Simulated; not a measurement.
# PdCl: a trial structure relaxed, part 2 of 3

Where does PdCl go from the start given, AuCd (B19) type (Pmma, No. 51)?

DFT PBE, scalar-relativistic, plane waves, PAW. The steps go on from the part before.

### 3 Coarse relaxation

Contents of input.yaml:

```yaml
crystal:
  lattice:
    - [4.9220134862, 0.0, 0.0]
    - [0.0, 3.2572148071, 0.0]
    - [0.0, 0.0, 5.0254171309]
  atoms:
    - { symbol: Pd, position: [0.75, 0.0, 0.687], spin: 0.79 }
    - { symbol: Pd, position: [0.25, 0.0, 0.313], spin: 0.79 }
    - { symbol: Cl, position: [0.75, 0.5, 0.188], spin: 0.27 }
    - { symbol: Cl, position: [0.25, 0.5, 0.812], spin: 0.27 }
basis:
  ecutwfc: 420
kpoints:
  mp_grid: { grid: [4, 6, 4] }
hamiltonian:
  xc: pbe
scf:
  occupations: { method: gaussian, width: 0.1 }
  lower_state_search: "off"
output:
  forces: true
  stress: true
  eigenvalues: true
  populations: true
magnetization:
  spin_polarized: true
relax:
  adjacent_minimum: "off"
  f_tol: 0.04
  max_steps: 70
  cell: { stress_tol: 0.4 }
```

On the command line:

```sh
> dft run input.yaml --threads 1 --pin off --max-ram 2560MiB --backend cpu --events-out ev --progress --plain --runs-dir out
```

What it wrote:

```text
Warning: RAYON_NUM_THREADS=1 ignored (pool sized by the plan → 1); use --threads N
Engine: dft, aarch64-unknown-linux-gnu
[... 4 set-up lines as earlier in the session ...]
  parameter kappa = 0.804
  parameter beta = 0.06672455060314922
  exchange = pbe_x(kappa = kappa, mu = beta*pi^2/3)
  correlation = pbe_c(beta = beta)
Crystal: 4 atoms, lattice volume = 80.568 Å³
Basis set: ecut = 420 eV, 1575 PW (Γ), exchange–correlation on 72×48×72 points (8 copies of the dense FFT grid, shifted against one another)
Bands: 32, of which v1, the nominal top of the filled ones, is band 25 counted from 1 (24 counted from 0)
[... 2 set-up lines as earlier in the session ...]
Magnetic group: BNS 51.289 (UNI 387), of the structure as read, at distance tolerance 4.3e-5 Å
k-points: 36 of 96
Non-local potential: Pd, projectors of the file, l = 0: 2, l = 1: 2, l = 2: 2, l = 3: 1
Non-local potential: Cl, projectors of the file, l = 0: 2, l = 1: 2, l = 2: 2
PAW form: soft (Blöchl's): semilocal exchange-correlation on the pseudo side does not see the compensation charge
PAW one-centre angular grid: Pd, 590 points (default); XC on 64 Gauss nodes
PAW one-centre angular grid: Cl, 110 points (default); XC on 64 Gauss nodes
Initial density: superposition of atomic densities (chi_scale 0.1, normalization cell, long waves kept (reshape's long-wave potential 0.04 eV rms))
Starting moments: Σ|m| = 2.12 μB on 4 of 4 sites
Initial wavefunctions: pseudopotential atomic-orbital guess
Functional: x = pbe(κ = 0.804, μ = 0.2195149727645171), c = pbe(β = 0.06672455060314922)
iter 1 solved again at ethr=1.65e-3 eV; its pass at ethr=3.10e-3 eV (dr2=8.24e-1 eV) is discarded
SCF iter   1: F=—  HF=-16103.300964 eV  |F-HF|=—  |Δ(HF+E_count)|=         —  Δρ=1.76e-2 (↑1.37e-2 ↓1.76e-2)  dr2=8.29e-1  dr2_m=5.58e-2  M=1.838 μB ∫|m|=1.852 μB  β_m=0.30  ethr=1.65e-3  ⟨swp⟩=1.0  Hψ=11355  notcnv=0
preconditioner: auto → Kerker (q_TF=auto, 2.520 Å⁻¹)  [metal: Δε(μ)=0.015 eV  Ē_g=8.808 eV  σ=0.100 eV  W_gap=0.09  n_scr=20 (ndim 8)  ℏωp=24.1 eV  f_vac=0.000  D(μ)=6.32/eV (n_scr^D=68)]
spin=Collinear: Kerker preconditioning applied to the charge; magnetization (m = ρ↑ − ρ↓) channel mixes plain (no charge-response kernel on spin).
SCF iter   2: F=—  HF=-16103.233680 eV  |F-HF|=—  |Δ(HF+E_count)|=   6.73e-2  Δρ=1.22e-2 (↑9.54e-3 ↓1.22e-2)  dr2=4.49e-1  dr2_m=2.29e-2  M=1.870 μB ∫|m|=1.891 μB  β_m=0.30  ethr=1.65e-3  ⟨swp⟩=1.0  Hψ=2304  notcnv=0
SCF iter   3: F=—  HF=-16103.153314 eV  |F-HF|=—  |Δ(HF+E_count)|=   8.04e-2  Δρ=5.05e-3 (↑3.78e-3 ↓5.05e-3)  dr2=4.75e-2  dr2_m=8.38e-3  M=1.915 μB ∫|m|=1.943 μB  β_m=0.30  ethr=8.98e-4  ⟨swp⟩=2.3  Hψ=3861  notcnv=0
SCF iter   4: F=—  HF=-16103.152782 eV  |F-HF|=—  |Δ(HF+E_count)|=   5.32e-4  Δρ=3.96e-3 (↑2.65e-3 ↓3.96e-3)  dr2=1.21e-2  dr2_m=6.11e-3  M=1.904 μB ∫|m|=1.937 μB  β_m=0.30  ethr=9.51e-5  ⟨swp⟩=1.9  Hψ=3252  notcnv=0
SCF iter   5: F=—  HF=-16103.155960 eV  |F-HF|=—  |Δ(HF+E_count)|=   3.18e-3  Δρ=2.72e-3 (↑2.24e-3 ↓2.72e-3)  dr2=4.15e-3  dr2_m=3.81e-3  M=1.905 μB ∫|m|=1.943 μB  β_m=0.30  ethr=2.43e-5  ⟨swp⟩=1.1  Hψ=2699  notcnv=0
SCF iter   6: F=—  HF=-16103.157810 eV  |F-HF|=—  |Δ(HF+E_count)|=   1.85e-3  Δρ=1.96e-3 (↑1.96e-3 ↓1.67e-3)  dr2=8.70e-4  dr2_m=2.24e-3  M=1.908 μB ∫|m|=1.949 μB  β_m=1.00  ethr=8.31e-6  ⟨swp⟩=2.7  Hψ=3830  notcnv=0
SCF iter   7: F=—  HF=-16103.159552 eV  |F-HF|=—  |Δ(HF+E_count)|=   1.74e-3  Δρ=6.78e-4 (↑4.02e-4 ↓6.78e-4)  dr2=1.22e-4  dr2_m=1.76e-4  M=1.921 μB ∫|m|=1.970 μB  β_m=1.00  ethr=1.74e-6  ⟨swp⟩=2.0  Hψ=4068  notcnv=0
SCF iter   8: F=—  HF=-16103.159766 eV  |F-HF|=—  |Δ(HF+E_count)|=   2.14e-4  Δρ=3.66e-4 (↑2.00e-4 ↓3.66e-4)  dr2=5.26e-5  dr2_m=2.45e-5  M=1.926 μB ∫|m|=1.978 μB  β_m=1.00  ethr=2.43e-7  ⟨swp⟩=2.1  Hψ=3954  notcnv=0
SCF iter   9: F=—  HF=-16103.159913 eV  |F-HF|=—  |Δ(HF+E_count)|=   1.47e-4  Δρ=1.20e-4 (↑7.30e-5 ↓1.20e-4)  dr2=4.78e-6  dr2_m=4.36e-6  M=1.928 μB ∫|m|=1.980 μB  β_m=0.30  ethr=1.05e-7  ⟨swp⟩=2.0  Hψ=3607  notcnv=0
Mixer restart at iter 9: flushing history
spin-set hold released at iteration 9 (site moments contracting): the magnetisation degrees of freedom join the quasi-Newton model from the next iteration; the mixer history was flushed
SCF iter  10: F=—  HF=-16103.160011 eV  |F-HF|=—  |Δ(HF+E_count)|=   9.88e-5  Δρ=1.10e-4 (↑5.56e-5 ↓1.10e-4)  dr2=2.47e-6  dr2_m=4.01e-6  M=1.928 μB ∫|m|=1.980 μB  β_m=0.65  ethr=9.56e-9  ⟨swp⟩=2.1  Hψ=3823  notcnv=0
SCF iter  11: F=—  HF=-16103.160117 eV  |F-HF|=—  |Δ(HF+E_count)|=   1.06e-4  Δρ=7.17e-5 (↑2.31e-5 ↓7.17e-5)  dr2=1.78e-6  dr2_m=1.17e-6  M=1.930 μB ∫|m|=1.982 μB  β_m=0.72  ethr=4.95e-9  ⟨swp⟩=2.0  Hψ=4042  notcnv=0
SCF iter  12: F=—  HF=-16103.160112 eV  |F-HF|=—  |Δ(HF+E_count)|=   5.02e-6  Δρ=4.36e-5 (↑1.03e-5 ↓4.36e-5)  dr2=7.72e-7  dr2_m=3.93e-7  M=1.930 μB ∫|m|=1.982 μB  β_m=0.86  ethr=3.56e-9  ⟨swp⟩=2.0  Hψ=3723  notcnv=0
SCF iter  13: F=—  HF=-16103.160113 eV  |F-HF|=—  |Δ(HF+E_count)|=   1.61e-7  Δρ=1.83e-5 (↑4.90e-6 ↓1.83e-5)  dr2=1.06e-7  dr2_m=7.13e-8  M=1.930 μB ∫|m|=1.982 μB  β_m=0.90  ethr=1.54e-9  ⟨swp⟩=2.3  Hψ=3173  notcnv=0
iter 14 did not close the SCF: its close was put off for a magnetic moment that had not settled (scf_convergence_deferred on its scf_iter line)
SCF iter  14: F=-16103.160113 eV  HF=-16103.160113 eV  |F-HF|=9.51e-10  |Δ(HF+E_count)|=   4.18e-8  Δρ=3.69e-6 (↑1.18e-6 ↓3.69e-6)  dr2=4.49e-9  dr2_m=3.26e-9  M=1.930 μB ∫|m|=1.982 μB  β_m=0.95  ethr=2.00e-10  ⟨swp⟩=6.0  Hψ=7652  notcnv=0
iter 15 did not close the SCF: its close was put off until two iterations running show no level that it waits for move by more than its bar (scf_convergence_deferred on its scf_iter line)
SCF iter  15: F=-16103.160113 eV  HF=-16103.160113 eV  |F-HF|=4.37e-11  |Δ(HF+E_count)|=   2.94e-9  Δρ=4.60e-7 (↑2.51e-7 ↓4.60e-7)  dr2=2.25e-10  dr2_m=4.57e-11  M=1.930 μB ∫|m|=1.982 μB  β_m=0.98  ethr=8.99e-12  ⟨swp⟩=1.1  Hψ=6284  notcnv=0
SCF iter  16: F=-16103.160113 eV  HF=-16103.160113 eV  |F-HF|=3.64e-12  |Δ(HF+E_count)|=  1.02e-10  Δρ=8.25e-8 (↑6.40e-8 ↓8.25e-8)  dr2=1.59e-11  dr2_m=4.12e-13  M=1.930 μB ∫|m|=1.982 μB  ethr=1.00e-12  ⟨swp⟩=1.0  Hψ=6092  notcnv=0
SCF 1 converged in 16 iterations: F = -16103.160113 eV  dr2 = 1.59e-11
relax step   1: F+E_penalty+E_count = -16103.16011261 eV  Δ(F+E_penalty+E_count) = +0.000e0 eV  max|allowed force component| = 8.635e-1 eV/Å  Δτ_max = 0.0000 Å  P = -6.173 GPa  Ω = 80.568 Å³  (16 SCF iters, dr2 threshold 1.00e-7 eV, accepted)
[... from here on, the SCF cycles and remarks between the steps are left out ...]
relax step   2: F+E_penalty+E_count = -16103.63109714 eV  Δ(F+E_penalty+E_count) = -4.710e-1 eV  max|allowed force component| = 3.411e-1 eV/Å  Δτ_max = 0.1824 Å  P = -2.535 GPa  Ω = 73.120 Å³  energy of the carried Pulay correction = +1.090e-3 eV  (9 SCF iters, dr2 threshold 4.00e-7 eV, accepted)
relax step   3: F+E_penalty+E_count = -16103.79885687 eV  Δ(F+E_penalty+E_count) = -1.678e-1 eV  max|allowed force component| = 3.621e-1 eV/Å  Δτ_max = 0.1084 Å  P = +0.365 GPa  Ω = 68.913 Å³  energy of the carried Pulay correction = +1.754e-3 eV  (11 SCF iters, dr2 threshold 4.00e-7 eV, accepted)
relax step   4: F+E_penalty+E_count = -16103.92271483 eV  Δ(F+E_penalty+E_count) = -1.239e-1 eV  max|allowed force component| = 2.163e-1 eV/Å  Δτ_max = 0.1349 Å  P = +2.275 GPa  Ω = 66.742 Å³  energy of the carried Pulay correction = +2.111e-3 eV  (10 SCF iters, dr2 threshold 4.00e-7 eV, accepted)
relax step   5: F+E_penalty+E_count = -16104.12059293 eV  Δ(F+E_penalty+E_count) = -1.979e-1 eV  max|allowed force component| = 6.546e-2 eV/Å  Δτ_max = 0.1089 Å  P = +3.405 GPa  Ω = 66.618 Å³  energy of the carried Pulay correction = +2.132e-3 eV  (11 SCF iters, dr2 threshold 4.00e-7 eV, accepted)
relax step   6: F+E_penalty+E_count = -16104.30268794 eV  Δ(F+E_penalty+E_count) = -1.821e-1 eV  max|allowed force component| = 7.989e-2 eV/Å  Δτ_max = 0.0367 Å  P = +2.291 GPa  Ω = 68.463 Å³  energy of the carried Pulay correction = +1.827e-3 eV  (10 SCF iters, dr2 threshold 4.00e-7 eV, accepted)
relax step   7: F+E_penalty+E_count = -16104.46476238 eV  Δ(F+E_penalty+E_count) = -1.621e-1 eV  max|allowed force component| = 1.109e-1 eV/Å  Δτ_max = 0.0183 Å  P = +2.771 GPa  Ω = 69.461 Å³  energy of the carried Pulay correction = +1.665e-3 eV  (8 SCF iters, dr2 threshold 4.00e-7 eV, accepted)
relax step   8: F+E_penalty+E_count = -16104.54452954 eV  Δ(F+E_penalty+E_count) = -7.977e-2 eV  max|allowed force component| = 2.488e-1 eV/Å  Δτ_max = 0.0694 Å  P = +0.641 GPa  Ω = 72.403 Å³  energy of the carried Pulay correction = +1.200e-3 eV  (8 SCF iters, dr2 threshold 4.00e-7 eV, accepted)
relax step   9: F+E_penalty+E_count = -16104.58036795 eV  Δ(F+E_penalty+E_count) = -3.584e-2 eV  max|allowed force component| = 4.632e-2 eV/Å  Δτ_max = 0.2000 Å  P = -0.194 GPa  Ω = 73.873 Å³  energy of the carried Pulay correction = +9.748e-4 eV  (10 SCF iters, dr2 threshold 4.00e-7 eV, accepted)
relax step  10: F+E_penalty+E_count = -16104.58698205 eV  Δ(F+E_penalty+E_count) = -6.614e-3 eV  max|allowed force component| = 6.882e-2 eV/Å  Δτ_max = 0.1961 Å  P = -0.738 GPa  Ω = 74.580 Å³  energy of the carried Pulay correction = +8.679e-4 eV  (10 SCF iters, dr2 threshold 4.00e-7 eV, accepted)
relax step  11: F+E_penalty+E_count = -16104.58991090 eV  Δ(F+E_penalty+E_count) = -2.929e-3 eV  max|allowed force component| = 1.025e-1 eV/Å  Δτ_max = 0.1219 Å  P = +0.064 GPa  Ω = 74.235 Å³  energy of the carried Pulay correction = +9.200e-4 eV  (9 SCF iters, dr2 threshold 4.00e-7 eV, accepted)
relax step  12: F+E_penalty+E_count = -16104.59214961 eV  Δ(F+E_penalty+E_count) = -2.239e-3 eV  max|allowed force component| = 2.780e-2 eV/Å  Δτ_max = 0.0191 Å  P = +0.149 GPa  Ω = 74.100 Å³  energy of the carried Pulay correction = +9.404e-4 eV  (7 SCF iters, dr2 threshold 4.00e-7 eV, accepted)
relax step  13: F+E_penalty+E_count = -16104.59396560 eV  Δ(F+E_penalty+E_count) = -1.816e-3 eV  max|allowed force component| = 1.544e-2 eV/Å  Δτ_max = 0.0575 Å  P = +0.027 GPa  Ω = 74.333 Å³  energy of the carried Pulay correction = +9.052e-4 eV  (8 SCF iters, accepted)
relax step  14: F+E_penalty+E_count = -16104.59485035 eV  Δ(F+E_penalty+E_count) = -8.848e-4 eV  max|allowed force component| = 6.331e-3 eV/Å  Δτ_max = 0.0910 Å  P = -0.083 GPa  Ω = 74.617 Å³  energy of the carried Pulay correction = +8.623e-4 eV  (9 SCF iters, accepted)
relax step  15: F+E_penalty+E_count = -16104.66810405 eV  Δ(F+E_penalty+E_count) = -7.325e-2 eV  max|allowed force component| = 5.296e-3 eV/Å  Δτ_max = 0.0000 Å  P = +1.494 GPa  Ω = 74.617 Å³  stress off target by 4.26e0 GPa  SCF on the basis re-selected at this cell (its energy is not comparable with the rows above)  (7 SCF iters)
relax step  16: F+E_penalty+E_count = -16104.72933296 eV  Δ(F+E_penalty+E_count) = -6.123e-2 eV  max|allowed force component| = 1.909e-2 eV/Å  Δτ_max = 0.1300 Å  P = +0.790 GPa  Ω = 77.032 Å³  energy of the carried Pulay correction = -3.423e-4 eV  (8 SCF iters, dr2 threshold 4.00e-7 eV, accepted)
relax step  17: F+E_penalty+E_count = -16104.76273879 eV  Δ(F+E_penalty+E_count) = -3.341e-2 eV  max|allowed force component| = 2.533e-2 eV/Å  Δτ_max = 0.1655 Å  P = +0.392 GPa  Ω = 79.406 Å³  energy of the carried Pulay correction = -6.535e-4 eV  (8 SCF iters, dr2 threshold 4.00e-7 eV, accepted)
relax step  18: F+E_penalty+E_count = -16104.77032909 eV  Δ(F+E_penalty+E_count) = -7.590e-3 eV  max|allowed force component| = 5.812e-2 eV/Å  Δτ_max = 0.1949 Å  P = +0.058 GPa  Ω = 80.707 Å³  energy of the carried Pulay correction = -8.213e-4 eV  (9 SCF iters, dr2 threshold 4.00e-7 eV, accepted)
relax step  19: F+E_penalty+E_count = -16104.77206621 eV  Δ(F+E_penalty+E_count) = -1.737e-3 eV  max|allowed force component| = 4.599e-3 eV/Å  Δτ_max = 0.0224 Å  P = -0.307 GPa  Ω = 81.097 Å³  energy of the carried Pulay correction = -9.137e-4 eV  (7 SCF iters, dr2 threshold 4.00e-7 eV, accepted)
relax step  20: F+E_penalty+E_count = -16104.77278365 eV  Δ(F+E_penalty+E_count) = -7.174e-4 eV  max|allowed force component| = 1.467e-2 eV/Å  Δτ_max = 0.0450 Å  P = +0.183 GPa  Ω = 80.381 Å³  energy of the carried Pulay correction = -7.858e-4 eV  (8 SCF iters, accepted)
relax step  21: F+E_penalty+E_count = -16104.77519522 eV  Δ(F+E_penalty+E_count) = -2.412e-3 eV  max|allowed force component| = 1.465e-2 eV/Å  Δτ_max = 0.0000 Å  P = +0.256 GPa  Ω = 80.381 Å³  stress off target by 3.23e-1 GPa  SCF on the basis re-selected at this cell (its energy is not comparable with the rows above)  (5 SCF iters)
basis re-selected at this cell: Δ(F+E_penalty+E_count) = -2.412e-3 eV, ΔP = +0.073 GPa vs the last step (what re-selecting the basis moved, of the pressure what is left beyond the Pulay correction that the steps carried, after the strain that the cell walked since its last selection, with what the two solves' SCF thresholds leave and, on support functions, any second-order correction that the steps lacked; it is no measure of the basis error at this ecutwfc). The dense FFT grid was sized anew with the basis: this SCF ran on 45×24×25 points, the steps before it on 40×24×25, so part of this shift can come from that change (see relax.cell in the input reference). This SCF's stress stands 3.23e-1 GPa from its target on what of the cell is left free (relax.cell.stress_tol is 4.00e-1 GPa) and its largest allowed force component is 1.47e-2 eV/Å (relax.f_tol is 4.00e-2 eV/Å): within both
SCF converged after 5 iterations
Magnetization: 0.0000 μB (25.0000 up, 25.0000 down)
Absolute magnetization: 0.0000 μB (∫|ρ↑−ρ↓|, with the PAW one-centre terms)
Spin contamination: 0.0000 ħ² per cell (⟨S²⟩ above its minimum at these occupations)
Per-site moments (μB) at R_I (Å): [(6.910304365402096e-7, 1.0237726856943472), (6.910304364595987e-7, 1.023772685694347), (2.162663624717522e-7, 1.0237726856943472), (2.1626636243767995e-7, 1.023772685694347)]
Free energy (F): -16104.775195 eV
Harris-Foulkes:  -16104.775195 eV  (|F-HF|=2.68e-9)
Internal energy: -16104.761355 eV  (E = F + TS)
E sigma→0 (E₀):  -16104.768275 eV
Entropy (-TS):   -0.013840 eV (-3.460 meV/atom)
Fermi energy:    9.376596 eV
--- Per-component energies (eV) ---
  E_band       = -599.668942
  E_kinetic    = 1350.415352
  E_local      = -5785.663159  (includes V_loc(G=0)·N_el)
  E_nonlocal   = 497.668015
  E_hartree    = 2328.681523
  E_xc         = -547.835965
  E_vxc        = -662.270122  (∫ρ·V_xc dr)
  E_paw        = -8822.457057  (= ΣΔE_a)
  E_vpaw       = -657.183365  (= ΣTr[D̂ρ^β])
  E_aug_tail   = 0.000579  (compensation charges beyond the density's cutoff)
  E_ewald      = -5125.570644
  E_smearing   = -0.013840  (= −TS)
  E_closure    = -0.000000  (closes the sum)
  Σ components = -16104.775195   (vs F -16104.775195, Δ=0.00e0)
--- Forces (eV/Å), atoms counted from 1 ---
  atom   1  Pd     0.00000000    -0.00000000     0.01465229
  atom   2  Pd    -0.00000000     0.00000000    -0.01465229
  atom   3  Cl    -0.00000000     0.00000000    -0.01316351
  atom   4  Cl     0.00000000    -0.00000000     0.01316351
  max |Σ_I F_I| component: 1.73e-18 eV/Å
--- Stress (GPa, compression-positive) ---
        0.213280       0.000000       0.000000
        0.000000       0.232708       0.000000
        0.000000       0.000000       0.323179
  P = ⅓ Tr σ = 0.2564 GPa (2.564 kbar)
--- Band table (eV; the first three rows and the last of 72) ---
  k-point 0 ↑: bands = ["-74.0520", "-74.0505", "-39.9616", "-39.9594", "-39.9252", "-39.9231", "-39.5911", "-39.5622", "-7.1058", "-6.6877", "4.2464", "5.3611", "5.7124", "5.9603", "6.2702", "6.4066", "6.5993", "6.9729", "7.0529", "7.1878", "7.2512", "7.6515", "7.8500", "8.2465", "8.3722", "8.6545", "10.6076", "14.0144", "14.4434", "18.0186", "18.9541", "20.2245"]
[... 3 lines left out ...]
--- Relaxed structure (19 steps of the walk, 19 accepted, 2 SCFs on fresh bases) ---
  F+E_penalty+E_count = -16104.77519522 eV   max|allowed force component| = 1.465e-2 eV/Å   (the final SCF, on the basis selected at the relaxed cell)
  cell:  # Å, volume = 80.3813 Å³
    - [6.5321357919410685, -1.060086077415683e-31, 1.0425329484027883e-32]
    - [-7.494564759510148e-32, 3.3920178907781353, -4.535260399843963e-32]
    - [1.0644349011070895e-32, -6.997258902540814e-32, 3.6277856516201976]
  atoms:
    - { symbol: Pd, position: [0.75, -4.4997424705894394e-33, 0.9993146956804599] }
    - { symbol: Pd, position: [0.25, 4.177309430401432e-33, 0.0006853043195402335] }
    - { symbol: Cl, position: [0.75, 0.5, 0.49984374603481874] }
    - { symbol: Cl, position: [0.25, 0.5, 0.500156253965181] }
--- Löwdin populations: 4 sites ---
  site symbol       q [e]    m [muB]
     0     Pd     17.2354     0.0000
     1     Pd     17.2354     0.0000
     2     Cl      7.5298     0.0000
     3     Cl      7.5298     0.0000
  spilling = 0.009391 (of n_electrons = 50.000000)
```

It took 4.8 min on 1 thread of Arm Neoverse V1, shared host; peak memory 0.41 GiB.

Step by step:

```
step  E - E(step 1) (eV/cell)  largest force component (eV/Å)  pressure (GPa)  volume (Å³)
   1                   0.0000                          0.8635           -6.17        80.57
   2                  -0.4710                          0.3411           -2.53        73.12
   3                  -0.6387                          0.3621            0.36        68.91
   4                  -0.7626                          0.2163            2.27        66.74
   5                  -0.9605                          0.0655            3.40        66.62
   6                  -1.1426                          0.0799            2.29        68.46
   7                  -1.3046                          0.1109            2.77        69.46
   8                  -1.3844                          0.2488            0.64        72.40
   9                  -1.4203                          0.0463           -0.19        73.87
  10                  -1.4269                          0.0688           -0.74        74.58
  11                  -1.4298                          0.1025            0.06        74.23
  12                  -1.4320                          0.0278            0.15        74.10
  13                  -1.4339                          0.0154            0.03        74.33
  14                  -1.4347                          0.0063           -0.08        74.62
  15                  -1.5080                          0.0053            1.49        74.62
  16                  -1.5692                          0.0191            0.79        77.03
  17                  -1.6026                          0.0253            0.39        79.41
  18                  -1.6102                          0.0581            0.06        80.71
  19                  -1.6120                          0.0046           -0.31        81.10
  20                  -1.6127                          0.0147            0.18        80.38
  21                  -1.6151                          0.0147            0.26        80.38
```

Step 1 is the start. Steps 15, 21 each repeat the geometry before them on a plane-wave basis chosen anew, so the energy can jump there without any move.

|  | before | after | change |
| --- | --- | --- | --- |
| a (Å) | 4.922 | 6.532 | +32.7 % |
| b (Å) | 3.257 | 3.392 | +4.1 % |
| c (Å) | 5.025 | 3.628 | -27.8 % |
| volume (Å³/atom) | 20.14 | 20.10 | -0.2 % |
| shortest distance (Å) | 2.990 | 2.482 | -17.0 % |
| space group (0.01 Å) | Pmma | Pmmm | changed |

The run keeps the 8 symmetry operations of the start, so it could not have lowered the symmetry.

Site by site:

| atom | Löwdin electrons |
| --- | --- |
| Pd1 | 17.24 |
| Pd2 | 17.24 |
| Cl3 | 7.53 |
| Cl4 | 7.53 |

The Löwdin counts miss 0.47 of the 50 electrons, which the atomic orbitals do not span, so they are no charges.

### 4 Rough relaxation on the coarse mesh

Contents of input.yaml:

```yaml
crystal:
  lattice:
    - [3.266067896, 0.0, 0.0]
    - [0.0, 3.3920178908, 0.0]
    - [0.0, 0.0, 3.6277856516]
  atoms:
    - { symbol: Pd, position: [0.5, 0.0, 0.0] }
    - { symbol: Cl, position: [0.5, 0.5, 0.5] }
basis:
  ecutwfc: 420
kpoints:
  mp_grid: { grid: [6, 6, 6] }
hamiltonian:
  xc: pbe
scf:
  occupations: { method: gaussian, width: 0.1 }
  lower_state_search: "off"
output:
  forces: true
  stress: true
  eigenvalues: true
relax:
  adjacent_minimum: "off"
  f_tol: 0.04
  max_steps: 70
  cell: { stress_tol: 0.4 }
```

On the command line:

```sh
> dft run input.yaml --threads 1 --pin off --max-ram 2560MiB --backend cpu --events-out ev --progress --plain --runs-dir out
```

What it wrote, cut to the lines that bear on the results:

```text
Warning: RAYON_NUM_THREADS=1 ignored (pool sized by the plan → 1); use --threads N
[...]
[... 4 set-up lines as earlier in the session ...]
[...]
Crystal: 2 atoms, lattice volume = 40.191 Å³
[...]
--- Relaxed structure (2 steps of the walk, 2 accepted, 1 SCFs on fresh bases) ---
  F+E_penalty+E_count = -8052.41058734 eV   max|allowed force component| = 2.524e-29 eV/Å   (the final SCF, on the basis selected at the relaxed cell)
  cell:  # Å, volume = 40.3232 Å³
    - [3.2682239201912684, 0.0, 0.0]
    - [0.0, 3.4071952221982, 0.0]
    - [0.0, 0.0, 3.6211510568459073]
  atoms:
    - { symbol: Pd, position: [0.49999999999999994, 0.0, 0.0] }
    - { symbol: Cl, position: [0.49999999999999994, 0.49999999999999994, 0.49999999999999994] }
```

Run time: 8.3 s. Hardware: 1 thread of Arm Neoverse V1, shared host; peak memory 0.33 GiB.

Step by step:

```
step  E - E(step 1) (eV/cell)  largest force component (eV/Å)  pressure (GPa)  volume (Å³)
   1                   0.0000                          0.0000            0.29        40.19
   2                  -0.0005                          0.0000            0.07        40.32
   3                  -0.0005                          0.0000            0.07        40.32
```

Step 1 is the start. Step 3 repeats the geometry before it on a plane-wave basis chosen anew for that cell, so its energy need not be comparable with the rows above.

|  | before | after | change |
| --- | --- | --- | --- |
| a (Å) | 3.266 | 3.268 | +0.1 % |
| b (Å) | 3.392 | 3.407 | +0.4 % |
| c (Å) | 3.628 | 3.621 | -0.2 % |
| volume (Å³/atom) | 20.10 | 20.16 | +0.3 % |
| shortest distance (Å) | 2.483 | 2.486 | +0.1 % |
| space group (0.01 Å) | Pmmm | Pmmm | same |

The run keeps the 8 symmetry operations of the start, so it could not have lowered the symmetry.

(Continued in part 3 of 3.)
